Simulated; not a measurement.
# Pt2Pb: one candidate structure, part 2 of 3

Where does Pt2Pb go from the start given, CaCl2 type (Pnnm, No. 58)?

DFT PBE, scalar-relativistic, plane waves, PAW.

### Step 3. Coarse relaxation

input.yaml

```yaml
crystal:
  lattice:
    - [5.70881262, 0.0, 0.0]
    - [0.0, 5.8826386453, 0.0]
    - [0.0, 0.0, 3.8424700327]
  atoms:
    - { symbol: Pt, position: [0.225, 0.825, 0.5] }
    - { symbol: Pt, position: [0.725, 0.675, 0.0] }
    - { symbol: Pt, position: [0.775, 0.175, 0.5] }
    - { symbol: Pt, position: [0.275, 0.325, 0.0] }
    - { symbol: Pb, position: [0.5, 0.5, 0.5] }
    - { symbol: Pb, position: [0.0, 0.0, 0.0] }
basis:
  ecutwfc: 420
kpoints:
  mp_grid: { grid: [4, 4, 4] }
hamiltonian:
  xc: pbe
scf:
  occupations: { method: gaussian, width: 0.1 }
  lower_state_search: "off"
output:
  forces: true
  stress: true
  eigenvalues: true
relax:
  adjacent_minimum: "off"
  f_tol: 0.04
  max_steps: 70
  cell: { stress_tol: 0.4 }
```

Command:

```
$ dft run input.yaml --threads 1 --pin off --max-ram 2560MiB --backend cpu --events-out ev --progress --plain --runs-dir out
```

Log:

```text
Warning: RAYON_NUM_THREADS=1 ignored (pool sized by the plan → 1); use --threads N
Engine: dft, x86_64-unknown-linux-gnu
Pseudopotentials: kind: paw
Pseudopotential: Pt, paw, valence charge 18, recommended cutoff 420 eV (normal), Pt.paw
Pseudopotential: Pb, paw, valence charge 14, recommended cutoff 420 eV (normal), Pb.paw
Functional definition: PBE
  parameter kappa = 0.804
  parameter beta = 0.06672455060314922
  exchange = pbe_x(kappa = kappa, mu = beta*pi^2/3)
  correlation = pbe_c(beta = beta)
Crystal: 6 atoms, lattice volume = 129.041 Å³
Basis set: ecut = 420 eV, 2533 PW (Γ), exchange–correlation on 80×80×54 points (8 copies of the dense FFT grid, shifted against one another)
Bands: 60, of which v1, the nominal top of the filled ones, is band 50 counted from 1 (49 counted from 0)
Symmetry: 8 space group operations
Space group: Pnnm (ITA 58), of the structure as read, at distance tolerance 5.1e-5 Å
k-points: 27 of 64
Non-local potential: Pt, projectors of the file, l = 0: 3, l = 1: 2, l = 2: 2, l = 3: 1
Non-local potential: Pb, projectors of the file, l = 0: 2, l = 1: 2, l = 2: 2, l = 3: 2
PAW form: soft (Blöchl's): semilocal exchange-correlation on the pseudo side does not see the compensation charge
PAW one-centre angular grid: Pt, 590 points (default); XC on 64 Gauss nodes
PAW one-centre angular grid: Pb, 590 points (default); XC on 64 Gauss nodes
Initial density: superposition of atomic densities (neutral atoms: chi_scale 0, normalization atom), corrected by the library's trained network
Initial wavefunctions: pseudopotential atomic-orbital guess
Functional: x = pbe(κ = 0.804, μ = 0.2195149727645171), c = pbe(β = 0.06672455060314922)
SCF iter   1: F=—  HF=-73898.378194 eV  |F-HF|=—  |Δ(HF+E_count)|=         —  Δρ=3.31e-3  dr2=6.94e-3  ethr=1.77e-3  ⟨swp⟩=6.9  Hψ=6284  notcnv=0  defer=18
preconditioner: auto → LDOS  [metal: Δε(μ)=0.092 eV  Ē_g=11.716 eV  σ=0.100 eV  W_gap=0.47  n_scr=38 (ndim 8)  ℏωp=27.0 eV  f_vac=0.013  D(μ)=3.51/eV (n_scr^D=22)  β→1.0]
SCF iter   2: F=—  HF=-73898.381287 eV  |F-HF|=—  |Δ(HF+E_count)|=   3.09e-3  Δρ=1.36e-3  dr2=2.58e-3  ethr=6.94e-6  ⟨swp⟩=2.3  Hψ=3126  notcnv=0  defer=33
SCF iter   3: F=—  HF=-73898.380598 eV  |F-HF|=—  |Δ(HF+E_count)|=   6.89e-4  Δρ=3.23e-4  dr2=1.19e-4  ethr=2.58e-6  ⟨swp⟩=2.0  Hψ=2444  notcnv=0  defer=33
SCF iter   4: F=—  HF=-73898.380591 eV  |F-HF|=—  |Δ(HF+E_count)|=   6.82e-6  Δρ=7.47e-5  dr2=6.65e-6  ethr=1.19e-7  ⟨swp⟩=2.3  Hψ=2917  notcnv=0  defer=33
SCF iter   5: F=—  HF=-73898.380546 eV  |F-HF|=—  |Δ(HF+E_count)|=   4.52e-5  Δρ=1.76e-5  dr2=4.55e-7  ethr=6.65e-9  ⟨swp⟩=2.3  Hψ=2867  notcnv=0  defer=33
SCF iter   6: F=-73898.380546 eV  HF=-73898.380546 eV  |F-HF|=7.87e-9  |Δ(HF+E_count)|=   3.24e-8  Δρ=5.18e-6  dr2=2.22e-8  ethr=1.00e-10  ⟨swp⟩=11.6  Hψ=8152  notcnv=0
SCF 1 converged in 6 iterations: F = -73898.380546 eV  dr2 = 2.22e-8
relax step   1: F+E_penalty+E_count = -73898.38054637 eV  Δ(F+E_penalty+E_count) = +0.000e0 eV  max|allowed force component| = 7.043e-1 eV/Å  Δτ_max = 0.0000 Å  P = +22.932 GPa  Ω = 129.041 Å³  (6 SCF iters, dr2 threshold 1.00e-7 eV, accepted)
Crystal: 6 atoms, lattice volume = 144.331 Å³
Basis set: ecut = 420 eV, 2827 PW (Γ), exchange–correlation on 80×80×54 points (8 copies of the dense FFT grid, shifted against one another)
Initial density: handed on by an earlier stage of this run
Initial wavefunctions: those handed on with the density
iter 1 solved again at ethr=3.42e-5 eV; its pass at ethr=3.10e-3 eV (dr2=3.42e-2 eV) is discarded
SCF iter   1: F=—  HF=-73899.837747 eV  |F-HF|=—  |Δ(HF+E_count)|=         —  Δρ=5.39e-3  dr2=3.25e-2  ethr=3.42e-5  ⟨swp⟩=2.3  Hψ=9021  notcnv=0
preconditioner: auto → LDOS  [metal: Δε(μ)=0.024 eV  Ē_g=10.995 eV  σ=0.100 eV  W_gap=0.13  n_scr=38 (ndim 8)  ℏωp=25.5 eV  f_vac=0.021  D(μ)=4.19/eV (n_scr^D=30)  β→1.0]
SCF iter   2: F=—  HF=-73899.836426 eV  |F-HF|=—  |Δ(HF+E_count)|=   1.32e-3  Δρ=2.54e-3  dr2=9.55e-3  ethr=3.25e-5  ⟨swp⟩=2.1  Hψ=2334  notcnv=0
SCF iter   3: F=—  HF=-73899.834324 eV  |F-HF|=—  |Δ(HF+E_count)|=   2.10e-3  Δρ=7.06e-4  dr2=8.79e-4  ethr=9.55e-6  ⟨swp⟩=2.1  Hψ=2808  notcnv=0
SCF iter   4: F=—  HF=-73899.834122 eV  |F-HF|=—  |Δ(HF+E_count)|=   2.02e-4  Δρ=1.54e-4  dr2=4.08e-5  ethr=8.79e-7  ⟨swp⟩=2.0  Hψ=2150  notcnv=0
SCF iter   5: F=—  HF=-73899.834100 eV  |F-HF|=—  |Δ(HF+E_count)|=   2.26e-5  Δρ=2.78e-5  dr2=1.18e-6  ethr=4.08e-8  ⟨swp⟩=2.0  Hψ=2224  notcnv=0
SCF iter   6: F=-73899.834100 eV  HF=-73899.834100 eV  |F-HF|=5.31e-9  |Δ(HF+E_count)|=   9.75e-9  Δρ=3.85e-6  dr2=1.52e-8  ethr=6.00e-10  ⟨swp⟩=7.3  Hψ=6904  notcnv=0
SCF 2 converged in 6 iterations: F = -73899.834100 eV  dr2 = 1.52e-8
relax step   2: F+E_penalty+E_count = -73899.83409959 eV  Δ(F+E_penalty+E_count) = -1.454e0 eV  max|allowed force component| = 5.168e-1 eV/Å  Δτ_max = 0.0432 Å  P = +5.768 GPa  Ω = 144.331 Å³  energy of the carried Pulay correction = -4.295e-3 eV  (6 SCF iters, dr2 threshold 6.00e-7 eV, accepted)
Crystal: 6 atoms, lattice volume = 148.015 Å³
Basis set: ecut = 420 eV, 2869 PW (Γ), exchange–correlation on 80×80×54 points (8 copies of the dense FFT grid, shifted against one another)
iter 1 solved again at ethr=9.74e-5 eV; its pass at ethr=3.10e-3 eV (dr2=9.74e-2 eV) is discarded
SCF iter   1: F=—  HF=-73900.563335 eV  |F-HF|=—  |Δ(HF+E_count)|=         —  Δρ=1.12e-2  dr2=9.68e-2  ethr=9.74e-5  ⟨swp⟩=1.9  Hψ=8419  notcnv=0
preconditioner: auto → LDOS  [metal: Δε(μ)=0.029 eV  Ē_g=10.773 eV  σ=0.100 eV  W_gap=0.16  n_scr=42 (ndim 8)  ℏωp=25.2 eV  f_vac=0.024  D(μ)=3.30/eV (n_scr^D=18)  β→1.0]
SCF iter   2: F=—  HF=-73900.558520 eV  |F-HF|=—  |Δ(HF+E_count)|=   4.81e-3  Δρ=5.34e-3  dr2=5.61e-2  ethr=9.68e-5  ⟨swp⟩=2.0  Hψ=3132  notcnv=0
SCF iter   3: F=—  HF=-73900.538232 eV  |F-HF|=—  |Δ(HF+E_count)|=   2.03e-2  Δρ=8.99e-4  dr2=1.12e-3  ethr=5.61e-5  ⟨swp⟩=2.0  Hψ=2829  notcnv=0
SCF iter   4: F=—  HF=-73900.538089 eV  |F-HF|=—  |Δ(HF+E_count)|=   1.43e-4  Δρ=1.64e-4  dr2=2.83e-5  ethr=1.12e-6  ⟨swp⟩=2.0  Hψ=2820  notcnv=0
SCF iter   5: F=—  HF=-73900.538117 eV  |F-HF|=—  |Δ(HF+E_count)|=   2.85e-5  Δρ=4.97e-5  dr2=4.38e-6  ethr=2.83e-8  ⟨swp⟩=2.0  Hψ=2297  notcnv=0
SCF iter   6: F=-73900.538117 eV  HF=-73900.538117 eV  |F-HF|=3.27e-9  |Δ(HF+E_count)|=   1.99e-7  Δρ=1.40e-5  dr2=2.64e-7  ethr=6.00e-10  ⟨swp⟩=4.4  Hψ=7567  notcnv=0
SCF 3 converged in 6 iterations: F = -73900.538117 eV  dr2 = 2.64e-7
relax step   3: F+E_penalty+E_count = -73900.53811728 eV  Δ(F+E_penalty+E_count) = -7.040e-1 eV  max|allowed force component| = 5.525e-1 eV/Å  Δτ_max = 0.1575 Å  P = +0.390 GPa  Ω = 148.015 Å³  energy of the carried Pulay correction = -5.260e-3 eV  (6 SCF iters, dr2 threshold 6.00e-7 eV, accepted)
[... from here on, the SCF cycles and remarks between the steps are left out ...]
relax step   4: F+E_penalty+E_count = -73901.48829908 eV  Δ(F+E_penalty+E_count) = -9.502e-1 eV  max|allowed force component| = 6.942e-1 eV/Å  Δτ_max = 0.1961 Å  P = -2.443 GPa  Ω = 146.425 Å³  energy of the carried Pulay correction = -4.846e-3 eV  (6 SCF iters, dr2 threshold 6.00e-7 eV, accepted)
relax step   5: F+E_penalty+E_count = -73902.39586319 eV  Δ(F+E_penalty+E_count) = -9.076e-1 eV  max|allowed force component| = 3.658e-1 eV/Å  Δτ_max = 0.1943 Å  P = -1.215 GPa  Ω = 142.659 Å³  energy of the carried Pulay correction = -3.849e-3 eV  (7 SCF iters, dr2 threshold 6.00e-7 eV, accepted)
relax step   6: F+E_penalty+E_count = -73902.70366202 eV  Δ(F+E_penalty+E_count) = -3.078e-1 eV  max|allowed force component| = 6.732e-1 eV/Å  Δτ_max = 0.1261 Å  P = -0.136 GPa  Ω = 139.362 Å³  energy of the carried Pulay correction = -2.953e-3 eV  (7 SCF iters, dr2 threshold 6.00e-7 eV, accepted)
relax step   7: F+E_penalty+E_count = -73902.95626535 eV  Δ(F+E_penalty+E_count) = -2.526e-1 eV  max|allowed force component| = 4.441e-1 eV/Å  Δτ_max = 0.1532 Å  P = -0.943 GPa  Ω = 136.264 Å³  energy of the carried Pulay correction = -2.090e-3 eV  (6 SCF iters, dr2 threshold 6.00e-7 eV, accepted)
relax step   8: F+E_penalty+E_count = -73903.29079745 eV  Δ(F+E_penalty+E_count) = -3.345e-1 eV  max|allowed force component| = 9.962e-2 eV/Å  Δτ_max = 0.1175 Å  P = -2.880 GPa  Ω = 133.873 Å³  energy of the carried Pulay correction = -1.411e-3 eV  (6 SCF iters, dr2 threshold 6.00e-7 eV, accepted)
relax step   9: F+E_penalty+E_count = -73903.60569222 eV  Δ(F+E_penalty+E_count) = -3.149e-1 eV  max|allowed force component| = 3.737e-1 eV/Å  Δτ_max = 0.1193 Å  P = -1.268 GPa  Ω = 129.543 Å³  energy of the carried Pulay correction = -1.489e-4 eV  (6 SCF iters, dr2 threshold 6.00e-7 eV, accepted)
relax step  10: F+E_penalty+E_count = -73903.71836853 eV  Δ(F+E_penalty+E_count) = -1.127e-1 eV  max|allowed force component| = 9.997e-2 eV/Å  Δτ_max = 0.0510 Å  P = +0.607 GPa  Ω = 127.674 Å³  energy of the carried Pulay correction = +4.091e-4 eV  (6 SCF iters, dr2 threshold 6.00e-7 eV, accepted)
relax step  11: F+E_penalty+E_count = -73903.72423035 eV  Δ(F+E_penalty+E_count) = -5.862e-3 eV  max|allowed force component| = 1.373e-2 eV/Å  Δτ_max = 0.0079 Å  P = -0.107 GPa  Ω = 128.274 Å³  energy of the carried Pulay correction = +2.290e-4 eV  (5 SCF iters, dr2 threshold 6.00e-7 eV, accepted)
relax step  12: F+E_penalty+E_count = -73903.79110267 eV  Δ(F+E_penalty+E_count) = -6.687e-2 eV  max|allowed force component| = 1.109e-2 eV/Å  Δτ_max = 0.0000 Å  P = +0.846 GPa  Ω = 128.274 Å³  stress off target by 2.73e0 GPa  SCF on the basis re-selected at this cell (its energy is not comparable with the rows above)  (6 SCF iters)
relax step  13: F+E_penalty+E_count = -73903.82683483 eV  Δ(F+E_penalty+E_count) = -3.573e-2 eV  max|allowed force component| = 1.912e-2 eV/Å  Δτ_max = 0.0201 Å  P = +0.255 GPa  Ω = 128.944 Å³  energy of the carried Pulay correction = -1.773e-4 eV  (5 SCF iters, dr2 threshold 6.00e-7 eV, accepted)
relax step  14: F+E_penalty+E_count = -73903.81952274 eV  Δ(F+E_penalty+E_count) = +7.312e-3 eV  max|allowed force component| = 1.284e-1 eV/Å  Δτ_max = 0.0393 Å  P = +0.939 GPa  Ω = 128.719 Å³  energy of the carried Pulay correction = -1.098e-4 eV  (6 SCF iters, dr2 threshold 6.00e-7 eV, rejected (line search))
relax step  15: F+E_penalty+E_count = -73903.83893669 eV  Δ(F+E_penalty+E_count) = -1.210e-2 eV  max|allowed force component| = 3.193e-3 eV/Å  Δτ_max = 0.0164 Å  P = +0.086 GPa  Ω = 129.269 Å³  energy of the carried Pulay correction = -2.620e-4 eV  (7 SCF iters, accepted)
Basis set: ecut = 420 eV, 2515 PW (Γ), exchange–correlation on 80×64×64 points (8 copies of the dense FFT grid, shifted against one another)
iter 1 solved again at ethr=3.39e-8 eV; its pass at ethr=3.10e-3 eV (dr2=3.39e-5 eV) is discarded
SCF iter   1: F=—  HF=-73903.839085 eV  |F-HF|=—  |Δ(HF+E_count)|=         —  Δρ=7.51e-5  dr2=6.70e-7  ethr=3.39e-8  ⟨swp⟩=3.9  Hψ=10852  notcnv=0
preconditioner: auto → LDOS  [insulator: Δε(μ)=0.164 eV  Ē_g=11.475 eV  σ=0.100 eV  W_gap=0.52  n_scr=36 (ndim 8)  ℏωp=26.9 eV  f_vac=0.041  D(μ)=2.45/eV (n_scr^D=14)  ε∞_Penn≈6.5  β→1.0]
SCF iter   2: F=—  HF=-73903.839048 eV  |F-HF|=—  |Δ(HF+E_count)|=   3.64e-5  Δρ=1.22e-5  dr2=7.66e-8  ethr=6.70e-10  ⟨swp⟩=2.0  Hψ=2972  notcnv=0
SCF iter   3: F=-73903.839048 eV  HF=-73903.839048 eV  |F-HF|=5.86e-9  |Δ(HF+E_count)|=   3.96e-8  Δρ=2.14e-6  dr2=3.63e-9  ethr=3.84e-12  ⟨swp⟩=5.7  Hψ=7773  notcnv=0
SCF 16 converged in 3 iterations: F = -73903.839048 eV  dr2 = 3.63e-9
relax step  16: F+E_penalty+E_count = -73903.83904819 eV  Δ(F+E_penalty+E_count) = -1.115e-4 eV  max|allowed force component| = 3.063e-3 eV/Å  Δτ_max = 0.0000 Å  P = +0.084 GPa  Ω = 129.269 Å³  stress off target by 1.27e-1 GPa  SCF on the basis re-selected at this cell (its energy is not comparable with the rows above)  (3 SCF iters)
basis re-selected at this cell: Δ(F+E_penalty+E_count) = -1.115e-4 eV, ΔP = -0.002 GPa vs the last step (what re-selecting the basis moved, of the pressure what is left beyond the Pulay correction that the steps carried, after the strain that the cell walked since its last selection, with what the two solves' SCF thresholds leave and, on support functions, any second-order correction that the steps lacked; it is no measure of the basis error at this ecutwfc). The dense FFT grid was sized anew with the basis: this SCF ran on 40×32×32 points, the steps before it on 40×36×32, so part of this shift can come from that change (see relax.cell in the input reference). This SCF's stress stands 1.27e-1 GPa from its target on what of the cell is left free (relax.cell.stress_tol is 4.00e-1 GPa) and its largest allowed force component is 3.06e-3 eV/Å (relax.f_tol is 4.00e-2 eV/Å): within both
SCF converged after 3 iterations
Free energy (F): -73903.839048 eV
Harris-Foulkes:  -73903.839048 eV  (|F-HF|=5.86e-9)
Internal energy: -73903.826821 eV  (E = F + TS)
E sigma→0 (E₀):  -73903.832934 eV
Entropy (-TS):   -0.012227 eV (-2.038 meV/atom)
Fermi energy:    15.067596 eV
--- Per-component energies (eV) ---
  E_band       = -1006.747283
  E_kinetic    = 3141.143444
  E_local      = -10232.317296  (includes V_loc(G=0)·N_el)
  E_nonlocal   = 1508.984176
  E_hartree    = 3948.497734
  E_xc         = -1482.681411
  E_vxc        = -1469.282932  (∫ρ·V_xc dr)
  E_paw        = -58645.331618  (= ΣΔE_a)
  E_vpaw       = -1852.275298  (= ΣTr[D̂ρ^β])
  E_aug_tail   = 0.000862  (compensation charges beyond the density's cutoff)
  E_ewald      = -12142.122711
  E_smearing   = -0.012227  (= −TS)
  E_closure    = -0.000000  (closes the sum)
  Σ components = -73903.839048   (vs F -73903.839048, Δ=0.00e0)
--- Forces (eV/Å), atoms counted from 1 ---
  atom   1  Pt     0.00306290    -0.00023881    -0.00000000
  atom   2  Pt     0.00306290     0.00023881    -0.00000000
  atom   3  Pt    -0.00306290     0.00023881     0.00000000
  atom   4  Pt    -0.00306290    -0.00023881     0.00000000
  atom   5  Pb     0.00000000     0.00000000     0.00000000
  atom   6  Pb     0.00000000     0.00000000     0.00000000
  max |Σ_I F_I| component: 3.47e-18 eV/Å
--- Stress (GPa, compression-positive) ---
        0.008894       0.000000       0.000000
        0.000000       0.117394       0.000000
        0.000000       0.000000       0.126641
  P = ⅓ Tr σ = 0.0843 GPa (0.843 kbar)
--- Band table (eV; the first three rows and the last of 27) ---
  k-point 0: bands = ["-82.5459", "-82.5449", "-82.5379", "-82.5370", "-36.9521", "-36.9475", "-36.8136", "-36.8135", "-36.7958", "-36.7957", "-36.7905", "-36.7904", "-36.7734", "-36.7733", "-36.7565", "-36.7534", "-1.7319", "-1.6792", "-1.6465", "-1.6465", "-1.6188", "-1.6188", "-1.5796", "-1.5693", "-1.5613", "-1.5239", "4.2632", "6.1367", "9.8261", "10.4162", "10.4169", "10.6169", "10.8128", "11.0846", "11.5706", "11.5711", "11.6141", "11.9533", "13.0337", "13.4555", "13.4651", "13.8074", "13.8074", "14.0792", "14.1265", "14.1272", "14.1452", "14.1453", "14.2764", "14.9107", "16.3905", "16.8965", "16.9330", "19.3023", "19.4390", "19.4393", "19.9562", "20.4723", "20.4736", "20.8120"]
  k-point 1: bands = ["-82.5457", "-82.5450", "-82.5378", "-82.5371", "-36.9513", "-36.9480", "-36.8106", "-36.8102", "-36.7943", "-36.7938", "-36.7925", "-36.7924", "-36.7766", "-36.7765", "-36.7561", "-36.7539", "-1.7190", "-1.6812", "-1.6610", "-1.6438", "-1.6421", "-1.6242", "-1.5714", "-1.5666", "-1.5609", "-1.5320", "4.6307", "6.0596", "10.1492", "10.1874", "10.3731", "10.5356", "11.0008", "11.3454", "11.3746", "11.7113", "11.7835", "12.2072", "12.5446", "12.9751", "13.0354", "13.3557", "13.7295", "13.7806", "13.7934", "13.8533", "13.9932", "14.0921", "14.3682", "15.6635", "16.2795", "16.8589", "17.6620", "17.9642", "18.8385", "18.8594", "20.7314", "20.8103", "21.1983", "21.3932"]
  k-point 2: bands = ["-82.5454", "-82.5454", "-82.5374", "-82.5374", "-36.9495", "-36.9495", "-36.8029", "-36.8029", "-36.8020", "-36.8020", "-36.7845", "-36.7845", "-36.7843", "-36.7843", "-36.7550", "-36.7550", "-1.6947", "-1.6947", "-1.6702", "-1.6702", "-1.6354", "-1.6354", "-1.5622", "-1.5622", "-1.5517", "-1.5517", "5.4859", "5.4859", "9.8825", "9.8825", "10.8846", "10.8846", "11.4326", "11.4326", "11.4788", "11.4788", "12.1780", "12.1780", "12.2480", "12.2480", "12.9021", "12.9021", "13.2918", "13.2918", "13.7945", "13.7945", "13.9688", "13.9688", "15.0407", "15.0407", "16.9719", "16.9719", "17.4030", "17.4030", "18.2839", "18.2839", "22.0038", "22.0038", "22.2003", "22.2003"]
  k-point 26: bands = ["-82.5414", "-82.5414", "-82.5414", "-82.5414", "-36.8529", "-36.8529", "-36.8525", "-36.8525", "-36.8078", "-36.8078", "-36.8061", "-36.8061", "-36.7808", "-36.7808", "-36.7795", "-36.7795", "-1.6810", "-1.6810", "-1.6747", "-1.6747", "-1.6747", "-1.6747", "-1.5572", "-1.5572", "-1.5522", "-1.5522", "6.0494", "6.0494", "10.2732", "10.2732", "10.2740", "10.2740", "12.0176", "12.0176", "12.1639", "12.1639", "12.1659", "12.1659", "12.8197", "12.8197", "12.8203", "12.8203", "13.1787", "13.1787", "13.2809", "13.2809", "13.6565", "13.6565", "13.9169", "13.9169", "14.6146", "14.6146", "14.6152", "14.6152", "23.1467", "23.1467", "23.2234", "23.2234", "23.2261", "23.2261"]
--- Relaxed structure (14 steps of the walk, 13 accepted, 2 SCFs on fresh bases) ---
  F+E_penalty+E_count = -73903.83904819 eV   max|allowed force component| = 3.063e-3 eV/Å   (the final SCF, on the basis selected at the relaxed cell)
  cell:  # Å, volume = 129.2687 Å³
    - [5.680791040198412, -6.798857627926166e-33, -1.3040935557603175e-32]
    - [-1.0845417468042754e-32, 4.7700141636309725, 4.371909052948534e-33]
    - [-8.777552779173555e-33, 2.855679319188894e-33, 4.7705108774023195]
  atoms:
    - { symbol: Pt, position: [0.24994959838011893, 1.0000109651624762, 0.4999999999999999] }
    - { symbol: Pt, position: [0.7499495983801187, 0.4999890348375237, 3.4211388289180104e-49] }
    - { symbol: Pt, position: [0.7500504016198811, -1.096516247629983e-5, 0.4999999999999999] }
    - { symbol: Pt, position: [0.25005040161988107, 0.5000109651624762, -8.552847072295026e-50] }
    - { symbol: Pb, position: [0.5, 0.49999999999999994, 0.4999999999999999] }
    - { symbol: Pb, position: [1.1569127721795045e-18, 1.7693320095696655e-18, -5.934729841099874e-67] }
```

It took 1.9 min on 1 thread of Intel Xeon 6975P-C (Granite Rapids), shared host; peak memory 0.53 GiB.

Relaxation path:

```csv
step,E - E(step 1) (eV/cell),largest force component (eV/Å),pressure (GPa),volume (Å³)
1,0.0000,0.7043,22.93,129.04
2,-1.4536,0.5168,5.77,144.33
3,-2.1576,0.5525,0.39,148.01
4,-3.1078,0.6942,-2.44,146.42
5,-4.0153,0.3658,-1.22,142.66
6,-4.3231,0.6732,-0.14,139.36
7,-4.5757,0.4441,-0.94,136.26
8,-4.9103,0.0996,-2.88,133.87
9,-5.2251,0.3737,-1.27,129.54
10,-5.3378,0.1000,0.61,127.67
11,-5.3437,0.0137,-0.11,128.27
12,-5.4106,0.0111,0.85,128.27
13,-5.4463,0.0191,0.25,128.94
14,-5.4390,0.1284,0.94,128.72
15,-5.4584,0.0032,0.09,129.27
16,-5.4585,0.0031,0.08,129.27
```

Step 1 is the start. Steps 12, 16 each repeat the geometry before them on a plane-wave basis chosen anew, so the energy can jump there without any move. Step 14 was tried and not accepted.

|  | before | after | change |
| --- | --- | --- | --- |
| a (Å) | 5.709 | 5.681 | -0.5 % |
| b (Å) | 5.883 | 4.770 | -18.9 % |
| c (Å) | 3.842 | 4.771 | +24.2 % |
| volume (Å³/atom) | 21.51 | 21.54 | +0.2 % |
| shortest distance (Å) | 2.474 | 2.776 | +12.2 % |
| space group (0.01 Å) | Pnnm | I4/mmm | changed |

(Part 2 of 3 ends here.)
